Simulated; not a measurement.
# ScSi6: one candidate of a structure search, part 2 of 2

Where does this trial cell of ScSi6 go when cell and atoms are let free?

DFT PBE, scalar-relativistic, plane waves, PAW. Earlier steps stand in the parts before.

**4. Relaxation on the finer mesh**

The end of the coarse run is made exact in the group found at a tolerance of 0.06 Å and reduced to its primitive cell.

input.yaml reads:

```yaml
crystal:
  lattice:
    - [-3.3190106786, 3.3190106786, 3.3190106786]
    - [3.3190106786, -3.3190106786, 3.3190106786]
    - [3.3190106786, 3.3190106786, -3.3190106786]
  atoms:
    - { symbol: Sc, position: [0.0, 0.0, 0.0] }
    - { symbol: Si, position: [0.75, 0.25, 0.5] }
    - { symbol: Si, position: [0.25, 0.75, 0.5] }
    - { symbol: Si, position: [0.5, 0.25, 0.75] }
    - { symbol: Si, position: [0.75, 0.5, 0.25] }
    - { symbol: Si, position: [0.5, 0.75, 0.25] }
    - { symbol: Si, position: [0.25, 0.5, 0.75] }
basis:
  ecutwfc: 420
kpoints:
  mp_grid: { grid: [8, 8, 8] }
hamiltonian:
  xc: pbe
scf:
  occupations: { method: gaussian, width: 0.1 }
output:
  forces: true
  stress: true
  eigenvalues: true
  write_density: true
  write_potential: true
  elf: true
  volumetric_format: npy
relax:
  adjacent_minimum: "off"
  f_tol: 0.01
  max_steps: 80
  cell: { stress_tol: 0.05 }
```

On the command line:

```
> dft run input.yaml --threads 1 --pin off --max-ram 2048MiB --backend cpu --events-out ev --progress --plain --runs-dir out
```

The log of the run, cut to the lines that bear on the results:

```text
Warning: RAYON_NUM_THREADS=1 ignored (pool sized by the plan → 1); use --threads N
[...]
Pseudopotentials: kind: paw
Pseudopotential: Sc, paw, valence charge 11, recommended cutoff 420 eV (normal), Sc.paw
Pseudopotential: Si, paw, valence charge 4, recommended cutoff 420 eV (normal), Si.paw
Functional definition: PBE
[...]
Crystal: 7 atoms, lattice volume = 146.247 Å³
Basis set: ecut = 420 eV, 2899 PW (Γ), exchange–correlation on 80×80×80 points (8 copies of the dense FFT grid, shifted against one another)
Bands: 25, of which v1, the nominal top of the filled ones, is band 18 counted from 1 (17 counted from 0)
Symmetry: 48 space group operations
Space group: Im-3m (ITA 229), of the structure as read, at distance tolerance 5.3e-5 Å
k-points: 29 of 512
[...]
SCF iter   1: F=—  HF=-5948.384882 eV  |F-HF|=—  |Δ(HF+E_count)|=         —  Δρ=9.14e-3  dr2=2.83e-1  ethr=1.77e-3  ⟨swp⟩=6.7  Hψ=3910  notcnv=0
[...]
--- Band table (eV; the first three rows and the last of 29) ---
[... band rows left out ...]
[...]
--- Relaxed structure (2 steps of the walk, 2 accepted, 1 SCFs on fresh bases) ---
  F+E_penalty+E_count = -5948.35228404 eV   max|allowed force component| = 3.044e-17 eV/Å   (the final SCF, on the basis selected at the relaxed cell)
  cell:  # Å, volume = 146.4481 Å³
    - [-3.3205337323203277, 3.3205337323203277, 3.3205337323203277]
    - [3.3205337323203277, -3.3205337323203277, 3.3205337323203277]
    - [3.3205337323203277, 3.3205337323203277, -3.3205337323203277]
  atoms:
    - { symbol: Sc, position: [8.462304305539147e-36, -1.355695689764945e-35, -1.0793755491759117e-35] }
    - { symbol: Si, position: [0.7500000000000001, 0.24999999999999997, 0.5000000000000001] }
    - { symbol: Si, position: [0.24999999999999997, 0.7500000000000001, 0.5000000000000001] }
    - { symbol: Si, position: [0.5, 0.25000000000000006, 0.75] }
    - { symbol: Si, position: [0.75, 0.5, 0.25000000000000006] }
    - { symbol: Si, position: [0.5, 0.75, 0.25000000000000006] }
    - { symbol: Si, position: [0.25000000000000006, 0.5, 0.75] }
```

It took 25 s on 1 thread of Arm Neoverse V1, shared host; peak memory 0.43 GiB.

Relaxation path:

| step | energy from step 1 (eV/cell) | largest force component (eV/Å) | pressure (GPa) | volume (Å³) |
| --- | --- | --- | --- | --- |
| 1 | 0.0000 | 0.0000 | 0.16 | 146.25 |
| 2 | -0.0001 | 0.0000 | 0.05 | 146.45 |
| 3 | -0.0001 | 0.0000 | 0.05 | 146.45 |

Step 1 is the start. Step 3 repeats the geometry before it on a plane-wave basis chosen anew for that cell, so its energy need not be comparable with the rows above.

Lengths and angles in the start's conventional setting:

|  | before | after | change |
| --- | --- | --- | --- |
| a (Å) | 6.638 | 6.641 | 0.0 % |
| b (Å) | 6.638 | 6.641 | 0.0 % |
| c (Å) | 6.638 | 6.641 | 0.0 % |
| volume (Å³/atom) | 20.89 | 20.92 | +0.1 % |
| shortest distance (Å) | 2.347 | 2.348 | 0.0 % |
| space group (0.01 Å) | Im-3m | Im-3m | same |

Forces and stress were held to the start's 48 operations: a distortion of lower symmetry was not tested.

The maps below are laid out on this run's own conventional cell (a, b, c = 6.641, 6.641, 6.641 Å).

Density in a lattice plane of the grid's cell (edges 6.64 and 6.64 Å, at 0.000 of the third edge), which holds Sc and Si.

Ten even steps from '0' (0.06 e/Å³) to '9' (7.43 e/Å³):
```
863000000000000000000037
321000000000000000000012
000000000000000000000000
000000000000000000000000
000000000000000000000000
000000000000000000000000
000000000000000000000000
000000000000000000000000
000000000000000000000000
000000000000000000000000
000000000000000000000000
000000000000000000000000
000000000000000000000000
000000000000000000000000
000000000000000000000000
000000000000000000000000
000000000000000000000000
321000000000000000000012
873000000000000000000036
995100000000000000000159
```
Columns run along the first of these edges and rows up along the second, over one cell in 24 and 20 even steps from the bottom left corner. Atoms in the plane (fractional): Sc at (0.00, 0.00), Si at (0.50, 0.75), Si at (0.50, 0.25), Si at (0.75, 0.50), Si at (0.25, 0.50).

ELF in the same plane.

Ten even steps from '0' (0.00) to '9' (0.92):
```
568511122233333222111576
775101223456665432210157
321001234565556543210012
000112346642324664321100
112223467743534776432221
122345689974347998654322
123456899997579999865432
124554589987678998545542
235642347874347874324653
235643534653235643534653
235642347874347874324653
124554589987678998545542
123456899997579999865432
122345689974347998654322
112223467743534776432221
000112346642324664321100
321001234565556543210012
775101223456665432210157
567511122233333222111586
037611121112221112111673
```
Columns run along the first of these edges and rows up along the second, over one cell in 24 and 20 even steps from the bottom left corner. Atoms in the plane (fractional): Sc at (0.00, 0.00), Si at (0.50, 0.75), Si at (0.50, 0.25), Si at (0.75, 0.50), Si at (0.25, 0.50).

Both are smooth fields of the valence electrons: close to the nuclei they are not physical.

Outside the cores ELF peaks at 0.93 on the Si–Si line, 1.2 Å from Si.

**5. Changed: ecutwfc 600 eV**

Edit input.yaml of step 4 so:

```diff
@@ -14,3 +14,3 @@
 basis:
-  ecutwfc: 420
+  ecutwfc: "600 eV"
 kpoints:
@@ -23,8 +23,4 @@
   forces: true
+  eigenvalues: true
   stress: true
-  eigenvalues: true
-  write_density: true
-  write_potential: true
-  elf: true
-  volumetric_format: npy
 relax:
```

On the command line:

```
> dft run input.yaml --threads 1 --pin off --max-ram 2048MiB --backend cpu --events-out ev --progress --plain --runs-dir out
```

The log of the run, cut to the lines that bear on the results:

```text
Warning: RAYON_NUM_THREADS=1 ignored (pool sized by the plan → 1); use --threads N
[...]
[... 4 set-up lines as earlier in the session ...]
[...]
Crystal: 7 atoms, lattice volume = 146.247 Å³
Basis set: ecut = 600 eV, 4897 PW (Γ), exchange–correlation on 96×96×96 points (8 copies of the dense FFT grid, shifted against one another)
Bands: 25, of which v1, the nominal top of the filled ones, is band 18 counted from 1 (17 counted from 0)
[... 2 set-up lines as earlier in the session ...]
k-points: 29 of 512
[...]
SCF iter   1: F=—  HF=-5948.387169 eV  |F-HF|=—  |Δ(HF+E_count)|=         —  Δρ=9.16e-3  dr2=2.84e-1  ethr=1.77e-3  ⟨swp⟩=6.6  Hψ=3897  notcnv=0
[...]
--- Band table (eV; the first three rows and the last of 29) ---
[... band rows left out ...]
[...]
--- Relaxed structure (2 steps of the walk, 2 accepted, 1 SCFs on fresh bases) ---
  F+E_penalty+E_count = -5948.35457822 eV   max|allowed force component| = 2.974e-17 eV/Å   (the final SCF, on the basis selected at the relaxed cell)
  cell:  # Å, volume = 146.4472 Å³
    - [-3.320526889008813, 3.320526889008813, 3.320526889008813]
    - [3.320526889008813, -3.320526889008813, 3.320526889008813]
    - [3.320526889008813, 3.320526889008813, -3.320526889008813]
  atoms:
    - { symbol: Sc, position: [5.181002636044376e-36, -2.970441511332108e-35, -2.8668214586112207e-35] }
    - { symbol: Si, position: [0.7500000000000001, 0.24999999999999997, 0.5000000000000001] }
    - { symbol: Si, position: [0.24999999999999997, 0.7500000000000001, 0.5000000000000001] }
    - { symbol: Si, position: [0.5, 0.25000000000000006, 0.75] }
    - { symbol: Si, position: [0.75, 0.5, 0.25000000000000006] }
    - { symbol: Si, position: [0.5, 0.75, 0.25000000000000006] }
    - { symbol: Si, position: [0.25000000000000006, 0.5, 0.75] }
```

Wall time 35 s (1 thread of Arm Neoverse V1, shared host); peak memory 0.53 GiB.

```csv
run,ending,energy change,pressure (GPa),gap (eV),force (eV/Å),cycles,time
step 4,converged,0,0.0,0.00,0.00,-,25 s
variant,converged,-0.3 meV/atom,0.0,0.00,0.00,-,35 s
```

Changing the cutoff hardly moves the energy: -0.3 meV/atom.

**6. Outcome**

The summary covers parts 1 to 2. Changes of volume or cell count from the first structure of part 1.

| quantity | value |
| --- | --- |
| symmetry at the end (tolerance 0.05 Å) | space group Im-3m (No. 229) |
| conventional cell | a = 6.641 Å, b = 6.641 Å, c = 6.641 Å, α = 90.00°, β = 90.00°, γ = 90.00° |
| volume | 20.92 Å³/atom |
| energy over the elements | +0.33 eV/atom |
| gap on the mesh | none (metal) |

The space group Im-3m (No. 229) is kept, and the volume per atom grows by 18.3 % from the first guess. With a positive formation energy it can't be a ground state. No finished test with a distortion of lower symmetry is shown, so the end may be a saddle point.
